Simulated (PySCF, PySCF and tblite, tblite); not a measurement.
# C₆H₇NO: a scan of ring puckering, part 3 of 4

PySCF and tblite. Atoms count from 0. Earlier steps stand in the parts before.

## (15) Shieldings, coordinate held at 28.6: PBE0/pcSseg-1

What the job is given:

```
{"job": {"kind": "nmr", "xc": "PBE0", "basis": "pcSseg-1", "every": 1, "pop": false}, "charge": 0, "multiplicity": 1}
C     -1.753967     1.126496    -1.027848
C     -0.868378     0.553772    -0.238227
C     -0.454746     0.621213     1.183979
O     -0.230054     1.489936     1.971447
C     -0.251673    -0.887408     1.153084
C      0.048335    -0.679651    -0.345488
C      1.461654    -0.307268    -0.643338
N      2.343147    -0.383105     0.241935
H     -2.369148     1.936546    -0.673180
H     -1.923935     0.788781    -2.038001
H     -1.174349    -1.431624     1.324029
H      0.558536    -1.281154     1.762947
H     -0.287903    -1.449994    -1.045203
H      1.621699     0.029331    -1.678424
H      3.280996    -0.104572    -0.033295
```

Output:

```text
coarse grid: 13008 points
cycle   1  E = -362.0825245870  dE =  1.442e+00  |g| = 8.123e-01  |ddm| = 3.711e+00
cycle   2  E = -361.6625114060  dE =  4.200e-01  |g| = 1.683e+00  |ddm| = 2.588e+00
cycle   3  E = -362.2125168684  dE = -5.500e-01  |g| = 1.791e-01  |ddm| = 1.947e+00
cycle   4  E = -362.2195531532  dE = -7.036e-03  |g| = 6.861e-02  |ddm| = 2.356e-01
cycle   5  E = -362.2204322673  dE = -8.791e-04  |g| = 2.919e-02  |ddm| = 7.459e-02
cycle   6  E = -362.2206278579  dE = -1.956e-04  |g| = 5.719e-03  |ddm| = 2.545e-02
cycle   7  E = -362.2206340315  dE = -6.174e-06  |g| = 2.052e-03  |ddm| = 5.564e-03
final grid: 127056 points
cycle   8  E = -362.2783249448  dE = -1.562e-05  |g| = 1.333e-02  |ddm| = 3.569e-02
cycle   9  E = -362.2782178961  dE =  1.070e-04  |g| = 2.709e-02  |ddm| = 3.351e-02
cycle  10  E = -362.2783603750  dE = -1.425e-04  |g| = 2.341e-03  |ddm| = 2.318e-02
cycle  11  E = -362.2783615513  dE = -1.176e-06  |g| = 2.862e-04  |ddm| = 1.911e-03
cycle  12  E = -362.2783615612  dE = -9.907e-09  |g| = 2.125e-04  |ddm| = 4.638e-04
cycle  13  E = -362.2783615715  dE = -1.024e-08  |g| = 3.458e-05  |ddm| = 2.020e-04
cycle  14  E = -362.2783615717  dE = -2.295e-10  |g| = 1.619e-05  |ddm| = 4.709e-05
converged SCF energy = -362.2783615717

GIAO shielding tensors (ppm)
atom      isotropic    diamagn.    paramagn.     s11        s22        s33       span
  0 C       78.314     253.498    -175.185     -7.830     69.772    172.999    180.830
  1 C       25.445     264.734    -239.290    -69.674     37.279    108.729    178.403
  2 C       -8.741     247.082    -255.823   -100.548     -9.203     83.529    184.078
  3 O     -272.621     397.618    -670.239   -790.631   -365.655    338.425   1129.056
  4 C      143.544     253.938    -110.394    120.022    136.074    174.536     54.513
  5 C      140.637     248.928    -108.291    118.767    138.026    165.117     46.351
  6 C       15.563     250.525    -234.962    -94.999     15.992    125.696    220.695
  7 N      -92.191     319.437    -411.628   -431.191    -89.239    243.858    675.049
  8 H       26.103      29.392      -3.289     23.683     25.305     29.321      5.638
  9 H       26.485      30.764      -4.278     24.610     24.980     29.865      5.255
 10 H       29.124      30.518      -1.394     26.014     27.960     33.399      7.386
 11 H       28.252      30.188      -1.936     24.114     26.697     33.945      9.830
 12 H       28.325      31.694      -3.369     26.076     26.375     32.525      6.448
 13 H       23.299      30.085      -6.786     21.129     23.893     24.874      3.744
 14 H       20.552      28.992      -8.440     13.017     24.016     24.623     11.606
```

Wall time 18 s (1 thread of INTEL XEON PLATINUM 8581C at 2.10GHz, shared host); peak memory 0.81 GiB.

In short: HOMO -7.23 eV, LUMO -1.56 eV; dipole 4.12 D.

## (16) Couplings, coordinate held at -35.4: B3LYP/6-31G*+pcJ-1

What the job is given:

```
{"job": {"kind": "j", "xc": "B3LYP", "basis": {"default": "6-31G*", "H": "pcJ-1"}, "nuclei": ["H"], "every": 2, "pop": false}, "charge": 0, "multiplicity": 1}
C     -0.995079     1.616454    -0.873660
C     -0.937242     0.533033    -0.132308
C     -1.391983     0.035950     1.181964
O     -2.443003    -0.112792     1.730845
C      0.008738    -0.506829     1.394138
C     -0.067433    -0.768765    -0.125969
C      1.198859    -0.695388    -0.905095
N      2.246628    -0.273665    -0.362675
H     -1.601170     2.455162    -0.574336
H     -0.419519     1.726597    -1.778200
H      0.130940    -1.359041     2.061221
H      0.750472     0.255978     1.602881
H     -0.659326    -1.640946    -0.396861
H      1.106830    -1.013081    -1.953889
H      3.072500    -0.231370    -0.953639
```

Output:

```text
coarse grid: 13008 points
cycle   1  E = -362.6278155727  dE =  1.422e+00  |g| = 8.840e-01  |ddm| = 3.772e+00
cycle   2  E = -362.0801194767  dE =  5.477e-01  |g| = 1.867e+00  |ddm| = 2.632e+00
cycle   3  E = -362.7802094631  dE = -7.001e-01  |g| = 2.342e-01  |ddm| = 1.970e+00
cycle   4  E = -362.7930131128  dE = -1.280e-02  |g| = 7.961e-02  |ddm| = 3.213e-01
cycle   5  E = -362.7941637567  dE = -1.151e-03  |g| = 3.756e-02  |ddm| = 9.156e-02
cycle   6  E = -362.7944944100  dE = -3.307e-04  |g| = 8.012e-03  |ddm| = 3.440e-02
cycle   7  E = -362.7945069659  dE = -1.256e-05  |g| = 2.847e-03  |ddm| = 8.251e-03
cycle   8  E = -362.7945086528  dE = -1.687e-06  |g| = 9.587e-04  |ddm| = 3.021e-03
final grid: 127056 points
cycle   9  E = -362.7310536876  dE = -3.062e-05  |g| = 7.471e-03  |ddm| = 2.573e-02
cycle  10  E = -362.7310318706  dE =  2.182e-05  |g| = 1.267e-02  |ddm| = 1.758e-02
cycle  11  E = -362.7310661846  dE = -3.431e-05  |g| = 2.513e-03  |ddm| = 1.213e-02
cycle  12  E = -362.7310674375  dE = -1.253e-06  |g| = 3.165e-04  |ddm| = 2.120e-03
cycle  13  E = -362.7310674516  dE = -1.406e-08  |g| = 2.104e-04  |ddm| = 4.759e-04
cycle  14  E = -362.7310674620  dE = -1.040e-08  |g| = 5.331e-05  |ddm| = 2.233e-04
cycle  15  E = -362.7310674626  dE = -6.280e-10  |g| = 1.582e-05  |ddm| = 6.211e-05
converged SCF energy = -362.7310674626

Indirect spin-spin couplings (Hz)
  i      j    bonds     total        FC       PSO       DSO        SD
  8 H    9 H    2     -2.944    -2.264     2.770    -3.450         -
  8 H   10 H    5     -2.162    -1.689     1.012    -1.485         -
  8 H   11 H    5     -0.601    -0.413     0.320    -0.508         -
  8 H   12 H    4     -3.468    -2.916     1.047    -1.598         -
  8 H   13 H    5     -0.353     0.025     0.744    -1.122         -
  8 H   14 H    6     -0.577    -0.225     0.698    -1.049         -
  9 H   10 H    5     -2.308    -1.838     1.049    -1.518         -
  9 H   11 H    5     -0.584    -0.390     0.325    -0.518         -
  9 H   12 H    4     -2.915    -2.614     0.606    -0.907         -
  9 H   13 H    5      0.451     0.180    -0.568     0.839         -
 10 H   11 H    2    -14.338   -14.004     1.866    -2.200         -
 10 H   12 H    3      6.085     6.064     0.229    -0.208         -
 10 H   13 H    4     -0.579    -0.122     0.997    -1.454         -
 10 H   14 H    5     -0.537    -0.054     0.952    -1.435         -
 11 H   12 H    3     12.421    13.207     1.898    -2.683         -
 11 H   13 H    4     -1.045    -0.448     1.070    -1.667         -
 11 H   14 H    5     -0.627    -0.201     0.831    -1.256         -
 12 H   13 H    3      3.315     3.150    -0.000     0.165         -
 12 H   14 H    4     -1.112    -0.352     1.271    -2.031         -
 13 H   14 H    3     16.150    16.981     0.009    -0.841         -
```

It took 20 s on 1 thread of INTEL XEON PLATINUM 8581C at 2.10GHz, shared host; peak memory 0.87 GiB.

Key values: HOMO -6.66 eV, LUMO -1.17 eV; dipole 3.78 D.

## (17) Couplings, coordinate held at -7.5: B3LYP/6-31G*+pcJ-1

What the job is given:

```
{"job": {"kind": "j", "xc": "B3LYP", "basis": {"default": "6-31G*", "H": "pcJ-1"}, "nuclei": ["H"], "every": 2, "pop": false}, "charge": 0, "multiplicity": 1}
C     -1.310589     1.416466    -1.036254
C     -0.904734     0.516970    -0.156685
C     -1.086769     0.346464     1.307679
O     -1.801255     0.854874     2.125142
C     -0.058364    -0.765922     1.334665
C     -0.020068    -0.722608    -0.207097
C      1.317086    -0.494239    -0.828040
N      2.340279    -0.399240    -0.111926
H     -1.932037     2.240330    -0.725820
H     -1.039062     1.374606    -2.079055
H     -0.370565    -1.695005     1.805030
H      0.892033    -0.448254     1.759779
H     -0.517190    -1.560583    -0.700501
H      1.298347    -0.402863    -1.923388
H      3.216095    -0.228607    -0.598390
```

Output:

```text
coarse grid: 13008 points
cycle   1  E = -362.6515382903  dE =  1.377e+00  |g| = 8.768e-01  |ddm| = 3.847e+00
cycle   2  E = -362.0946559030  dE =  5.569e-01  |g| = 1.857e+00  |ddm| = 3.020e+00
cycle   3  E = -362.8022837858  dE = -7.076e-01  |g| = 2.406e-01  |ddm| = 2.305e+00
cycle   4  E = -362.8158632580  dE = -1.358e-02  |g| = 7.876e-02  |ddm| = 3.335e-01
cycle   5  E = -362.8169263108  dE = -1.063e-03  |g| = 3.962e-02  |ddm| = 9.399e-02
cycle   6  E = -362.8172932237  dE = -3.669e-04  |g| = 7.873e-03  |ddm| = 3.686e-02
cycle   7  E = -362.8173055363  dE = -1.231e-05  |g| = 2.520e-03  |ddm| = 8.078e-03
cycle   8  E = -362.8173068836  dE = -1.347e-06  |g| = 8.168e-04  |ddm| = 3.026e-03
final grid: 127056 points
cycle   9  E = -362.7534399165  dE = -3.174e-05  |g| = 7.012e-03  |ddm| = 2.717e-02
cycle  10  E = -362.7534225289  dE =  1.739e-05  |g| = 1.149e-02  |ddm| = 1.688e-02
cycle  11  E = -362.7534509411  dE = -2.841e-05  |g| = 2.626e-03  |ddm| = 1.178e-02
cycle  12  E = -362.7534523087  dE = -1.368e-06  |g| = 2.653e-04  |ddm| = 2.420e-03
cycle  13  E = -362.7534523160  dE = -7.318e-09  |g| = 1.988e-04  |ddm| = 4.115e-04
cycle  14  E = -362.7534523250  dE = -8.967e-09  |g| = 4.940e-05  |ddm| = 2.062e-04
cycle  15  E = -362.7534523256  dE = -5.596e-10  |g| = 1.176e-05  |ddm| = 6.005e-05
converged SCF energy = -362.7534523256

Indirect spin-spin couplings (Hz)
  i      j    bonds     total        FC       PSO       DSO        SD
  8 H    9 H    2     -2.445    -1.719     2.738    -3.464         -
  8 H   10 H    5     -0.678    -0.219     0.940    -1.398         -
  8 H   11 H    5     -0.265     0.120     0.749    -1.134         -
  8 H   12 H    4     -4.478    -3.932     0.977    -1.523         -
  8 H   13 H    5     -0.331    -0.006     0.626    -0.951         -
  8 H   14 H    6     -0.650    -0.310     0.641    -0.981         -
  9 H   10 H    5     -0.670    -0.233     0.960    -1.397         -
  9 H   11 H    5     -0.338     0.057     0.803    -1.197         -
  9 H   12 H    4     -3.422    -3.365     0.109    -0.166         -
  9 H   13 H    5      0.519     0.084    -0.937     1.372         -
  9 H   14 H    6     -0.407    -0.218     0.342    -0.531         -
 10 H   11 H    2    -20.494   -20.240     1.841    -2.094         -
 10 H   12 H    3      9.168     9.029    -0.001     0.140         -
 10 H   14 H    5     -0.510     0.016     1.075    -1.601         -
 11 H   12 H    3      7.427     8.095     1.623    -2.290         -
 11 H   13 H    4     -0.936    -0.327     1.061    -1.670         -
 11 H   14 H    5     -0.652    -0.221     0.869    -1.300         -
 12 H   13 H    3      3.382     3.273     0.190    -0.081         -
 12 H   14 H    4     -2.869    -2.128     1.276    -2.017         -
 13 H   14 H    3     15.666    16.498    -0.013    -0.818         -
```

It took 19 s on 1 thread of INTEL XEON PLATINUM 8581C at 2.10GHz, shared host; peak memory 0.87 GiB.

Key values: HOMO -6.65 eV, LUMO -1.70 eV; dipole 4.20 D.

## (18) Couplings, coordinate held at 21.8: B3LYP/6-31G*+pcJ-1

What the job is given:

```
{"job": {"kind": "j", "xc": "B3LYP", "basis": {"default": "6-31G*", "H": "pcJ-1"}, "nuclei": ["H"], "every": 2, "pop": false}, "charge": 0, "multiplicity": 1}
C     -1.667807     1.176779    -1.053426
C     -0.866929     0.540388    -0.219927
C     -0.570955     0.588634     1.233884
O     -0.538672     1.446093     2.066302
C     -0.205144    -0.887294     1.195180
C      0.028025    -0.696182    -0.317304
C      1.429532    -0.333823    -0.680900
N      2.345716    -0.385298     0.170334
H     -2.274732     1.999446    -0.714206
H     -1.773356     0.882382    -2.085761
H     -1.055320    -1.524419     1.419672
H      0.663605    -1.182226     1.779561
H     -0.333030    -1.479257    -0.989295
H      1.547982    -0.021777    -1.728926
H      3.270733    -0.111983    -0.149500
```

Output:

```text
coarse grid: 13008 points
cycle   1  E = -362.6435188786  dE =  1.398e+00  |g| = 8.786e-01  |ddm| = 3.814e+00
cycle   2  E = -362.0822146043  dE =  5.613e-01  |g| = 1.871e+00  |ddm| = 2.845e+00
cycle   3  E = -362.7955024400  dE = -7.133e-01  |g| = 2.358e-01  |ddm| = 2.181e+00
cycle   4  E = -362.8085895808  dE = -1.309e-02  |g| = 7.768e-02  |ddm| = 3.249e-01
cycle   5  E = -362.8096587855  dE = -1.069e-03  |g| = 3.801e-02  |ddm| = 9.254e-02
cycle   6  E = -362.8100104304  dE = -3.516e-04  |g| = 7.103e-03  |ddm| = 3.521e-02
cycle   7  E = -362.8100206262  dE = -1.020e-05  |g| = 2.406e-03  |ddm| = 7.107e-03
cycle   8  E = -362.8100218544  dE = -1.228e-06  |g| = 8.030e-04  |ddm| = 2.898e-03
final grid: 127056 points
cycle   9  E = -362.7461617505  dE = -3.122e-05  |g| = 7.146e-03  |ddm| = 2.733e-02
cycle  10  E = -362.7461424219  dE =  1.933e-05  |g| = 1.205e-02  |ddm| = 1.700e-02
cycle  11  E = -362.7461731217  dE = -3.070e-05  |g| = 2.539e-03  |ddm| = 1.164e-02
cycle  12  E = -362.7461744082  dE = -1.286e-06  |g| = 2.798e-04  |ddm| = 2.211e-03
cycle  13  E = -362.7461744143  dE = -6.142e-09  |g| = 2.306e-04  |ddm| = 4.351e-04
cycle  14  E = -362.7461744266  dE = -1.223e-08  |g| = 3.889e-05  |ddm| = 2.253e-04
cycle  15  E = -362.7461744269  dE = -3.330e-10  |g| = 1.267e-05  |ddm| = 5.304e-05
converged SCF energy = -362.7461744269

Indirect spin-spin couplings (Hz)
  i      j    bonds     total        FC       PSO       DSO        SD
  8 H    9 H    2     -2.223    -1.496     2.778    -3.505         -
  8 H   10 H    5     -0.254     0.041     0.572    -0.867         -
  8 H   11 H    5     -1.617    -1.138     1.000    -1.480         -
  8 H   12 H    4     -3.184    -2.621     0.963    -1.527         -
  8 H   13 H    5     -0.304    -0.019     0.549    -0.833         -
  8 H   14 H    6     -0.541    -0.198     0.649    -0.992         -
  9 H   10 H    5     -0.177     0.109     0.581    -0.867         -
  9 H   11 H    5     -1.837    -1.371     1.009    -1.476         -
  9 H   12 H    4     -1.985    -2.158    -0.417     0.589         -
  9 H   13 H    5      0.168    -0.022    -0.410     0.600         -
  9 H   14 H    6     -0.469    -0.175     0.553    -0.846         -
 10 H   11 H    2    -16.881   -16.544     1.933    -2.270         -
 10 H   12 H    3      9.643     9.514     0.041     0.088         -
 10 H   13 H    4      0.339     0.841     1.270    -1.772         -
 10 H   14 H    5     -0.577     0.020     1.243    -1.839         -
 11 H   12 H    3      1.267     1.744     1.157    -1.634         -
 11 H   13 H    4     -1.291    -0.676     1.108    -1.723         -
 11 H   14 H    5     -0.649    -0.216     0.876    -1.309         -
 12 H   13 H    3      2.776     2.699     0.252    -0.176         -
 12 H   14 H    4     -3.004    -2.263     1.264    -2.006         -
 13 H   14 H    3     16.106    16.923    -0.016    -0.801         -
```

Run time: 19 s. Hardware: 1 thread of INTEL XEON PLATINUM 8581C at 2.10GHz, shared host; peak memory 0.87 GiB.

This run: HOMO -6.67 eV, LUMO -1.57 eV; dipole 3.97 D.

## (19) Couplings, coordinate held at -21.9: B3LYP/6-31G*+pcJ-1

What the job is given:

```
{"job": {"kind": "j", "xc": "B3LYP", "basis": {"default": "6-31G*", "H": "pcJ-1"}, "nuclei": ["H"], "every": 2, "pop": false}, "charge": 0, "multiplicity": 1}
C     -1.146918     1.522619    -0.964028
C     -0.927117     0.510866    -0.146520
C     -1.280211     0.183469     1.257331
O     -2.230514     0.375588     1.959383
C     -0.013698    -0.639203     1.375049
C     -0.037143    -0.739226    -0.165369
C      1.262610    -0.596141    -0.880662
N      2.313219    -0.361635    -0.239812
H     -1.775498     2.343729    -0.661639
H     -0.698882     1.588092    -1.942383
H     -0.063257    -1.556803     1.957327
H      0.838734    -0.045563     1.694800
H     -0.587703    -1.604407    -0.537031
H      1.192147    -0.691416    -1.974071
H      3.161315    -0.258777    -0.790863
```

Output:

```text
coarse grid: 13008 points
cycle   1  E = -362.6460022433  dE =  1.389e+00  |g| = 8.773e-01  |ddm| = 3.801e+00
cycle   2  E = -362.1037115942  dE =  5.423e-01  |g| = 1.849e+00  |ddm| = 2.772e+00
cycle   3  E = -362.7966384732  dE = -6.929e-01  |g| = 2.366e-01  |ddm| = 2.096e+00
cycle   4  E = -362.8097178264  dE = -1.308e-02  |g| = 7.883e-02  |ddm| = 3.256e-01
cycle   5  E = -362.8108006318  dE = -1.083e-03  |g| = 3.894e-02  |ddm| = 9.291e-02
cycle   6  E = -362.8111561908  dE = -3.556e-04  |g| = 7.916e-03  |ddm| = 3.597e-02
cycle   7  E = -362.8111685762  dE = -1.239e-05  |g| = 2.643e-03  |ddm| = 8.114e-03
cycle   8  E = -362.8111700344  dE = -1.458e-06  |g| = 8.919e-04  |ddm| = 2.992e-03
final grid: 127056 points
cycle   9  E = -362.7474471044  dE = -3.077e-05  |g| = 7.099e-03  |ddm| = 2.610e-02
cycle  10  E = -362.7474283398  dE =  1.876e-05  |g| = 1.182e-02  |ddm| = 1.683e-02
cycle  11  E = -362.7474584320  dE = -3.009e-05  |g| = 2.533e-03  |ddm| = 1.167e-02
cycle  12  E = -362.7474597035  dE = -1.271e-06  |g| = 2.814e-04  |ddm| = 2.205e-03
cycle  13  E = -362.7474597131  dE = -9.591e-09  |g| = 2.012e-04  |ddm| = 4.347e-04
cycle  14  E = -362.7474597225  dE = -9.464e-09  |g| = 5.101e-05  |ddm| = 2.132e-04
cycle  15  E = -362.7474597231  dE = -5.974e-10  |g| = 1.292e-05  |ddm| = 6.045e-05
converged SCF energy = -362.7474597231

Indirect spin-spin couplings (Hz)
  i      j    bonds     total        FC       PSO       DSO        SD
  8 H    9 H    2     -2.644    -1.944     2.745    -3.444         -
  8 H   10 H    5     -1.430    -0.951     1.007    -1.485         -
  8 H   11 H    5     -0.273     0.011     0.529    -0.813         -
  8 H   12 H    4     -4.243    -3.699     1.011    -1.556         -
  8 H   13 H    5     -0.326     0.025     0.684    -1.035         -
  8 H   14 H    6     -0.602    -0.257     0.663    -1.008         -
  9 H   10 H    5     -1.530    -1.064     1.036    -1.501         -
  9 H   11 H    5     -0.272     0.027     0.572    -0.871         -
  9 H   12 H    4     -3.416    -3.217     0.414    -0.612         -
  9 H   13 H    5      0.565     0.162    -0.859     1.262         -
  9 H   14 H    6     -0.262    -0.131     0.226    -0.357         -
 10 H   11 H    2    -17.880   -17.595     1.839    -2.124         -
 10 H   12 H    3      7.775     7.687     0.103    -0.015         -
 10 H   13 H    4     -0.282     0.193     1.066    -1.541         -
 10 H   14 H    5     -0.514    -0.017     0.998    -1.495         -
 11 H   12 H    3     10.307    11.048     1.801    -2.541         -
 11 H   13 H    4     -0.972    -0.381     1.053    -1.644         -
 11 H   14 H    5     -0.623    -0.197     0.843    -1.269         -
 12 H   13 H    3      3.235     3.110     0.113     0.012         -
 12 H   14 H    4     -2.106    -1.358     1.273    -2.021         -
 13 H   14 H    3     16.033    16.865    -0.006    -0.825         -
```

It took 17 s on 1 thread of INTEL XEON PLATINUM 8581C at 2.10GHz, shared host; peak memory 0.87 GiB.

In short: HOMO -6.66 eV, LUMO -1.50 eV; dipole 4.03 D.

## (20) Couplings, coordinate held at 7.4: B3LYP/6-31G*+pcJ-1

What the job is given:

```
{"job": {"kind": "j", "xc": "B3LYP", "basis": {"default": "6-31G*", "H": "pcJ-1"}, "nuclei": ["H"], "every": 2, "pop": false}, "charge": 0, "multiplicity": 1}
C     -1.477783     1.296052    -1.073549
C     -0.881024     0.524488    -0.181220
C     -0.833034     0.489570     1.302876
O     -1.198623     1.231991     2.169498
C     -0.124956    -0.852959     1.276071
C     -0.004065    -0.716673    -0.255558
C      1.366630    -0.400116    -0.756887
N      2.347973    -0.394633     0.020851
H     -2.079014     2.132993    -0.760107
H     -1.404000     1.116214    -2.134458
H     -0.743787    -1.677321     1.620589
H      0.832523    -0.869531     1.793126
H     -0.429274    -1.527741    -0.852083
H      1.403453    -0.162219    -1.830457
H      3.244658    -0.151335    -0.391083
```

Output:

```text
coarse grid: 13008 points
cycle   1  E = -362.6509908499  dE =  1.379e+00  |g| = 8.773e-01  |ddm| = 3.850e+00
cycle   2  E = -362.0881223747  dE =  5.629e-01  |g| = 1.864e+00  |ddm| = 3.041e+00
cycle   3  E = -362.8023075485  dE = -7.142e-01  |g| = 2.398e-01  |ddm| = 2.333e+00
cycle   4  E = -362.8158551240  dE = -1.355e-02  |g| = 7.785e-02  |ddm| = 3.317e-01
cycle   5  E = -362.8169065849  dE = -1.051e-03  |g| = 3.873e-02  |ddm| = 9.258e-02
cycle   6  E = -362.8172621267  dE = -3.555e-04  |g| = 7.575e-03  |ddm| = 3.598e-02
cycle   7  E = -362.8172736396  dE = -1.151e-05  |g| = 2.431e-03  |ddm| = 7.655e-03
cycle   8  E = -362.8172749014  dE = -1.262e-06  |g| = 7.810e-04  |ddm| = 2.963e-03
final grid: 127056 points
cycle   9  E = -362.7530078668  dE = -3.157e-05  |g| = 7.191e-03  |ddm| = 2.760e-02
cycle  10  E = -362.7529890300  dE =  1.884e-05  |g| = 1.194e-02  |ddm| = 1.738e-02
cycle  11  E = -362.7530193617  dE = -3.033e-05  |g| = 2.655e-03  |ddm| = 1.203e-02
cycle  12  E = -362.7530207663  dE = -1.405e-06  |g| = 2.679e-04  |ddm| = 2.451e-03
cycle  13  E = -362.7530207725  dE = -6.203e-09  |g| = 2.134e-04  |ddm| = 4.177e-04
cycle  14  E = -362.7530207827  dE = -1.028e-08  |g| = 4.509e-05  |ddm| = 2.139e-04
cycle  15  E = -362.7530207832  dE = -4.610e-10  |g| = 1.136e-05  |ddm| = 5.662e-05
converged SCF energy = -362.7530207832

Indirect spin-spin couplings (Hz)
  i      j    bonds     total        FC       PSO       DSO        SD
  8 H    9 H    2     -2.387    -1.652     2.749    -3.484         -
  8 H   10 H    5     -0.238     0.158     0.790    -1.185         -
  8 H   11 H    5     -0.758    -0.303     0.920    -1.375         -
  8 H   12 H    4     -3.984    -3.426     0.968    -1.525         -
  8 H   13 H    5     -0.327    -0.031     0.567    -0.864         -
  8 H   14 H    6     -0.627    -0.292     0.631    -0.967         -
  9 H   10 H    5     -0.152     0.224     0.802    -1.177         -
  9 H   11 H    5     -0.933    -0.482     0.953    -1.404         -
  9 H   12 H    4     -2.833    -2.912    -0.199     0.278         -
  9 H   13 H    5      0.364     0.011    -0.758     1.110         -
  9 H   14 H    6     -0.473    -0.229     0.452    -0.695         -
 10 H   11 H    2    -20.193   -19.916     1.889    -2.165         -
 10 H   12 H    3      9.892     9.733    -0.033     0.192         -
 10 H   13 H    4      0.359     0.854     1.213    -1.708         -
 10 H   14 H    5     -0.530     0.035     1.168    -1.733         -
 11 H   12 H    3      3.901     4.466     1.375    -1.940         -
 11 H   13 H    4     -1.088    -0.470     1.083    -1.701         -
 11 H   14 H    5     -0.661    -0.228     0.880    -1.313         -
 12 H   13 H    3      3.190     3.095     0.240    -0.146         -
 12 H   14 H    4     -3.190    -2.452     1.272    -2.010         -
 13 H   14 H    3     15.754    16.577    -0.023    -0.800         -
```

Wall time 19 s (1 thread of INTEL XEON PLATINUM 8581C at 2.10GHz, shared host); peak memory 0.87 GiB.

This run: HOMO -6.67 eV, LUMO -1.74 eV; dipole 4.14 D.

(Part 3 of 4 ends here.)

Hardware for the timed runs behind this: one thread of Intel Xeon Platinum 8581C. The machines were shared with other jobs.
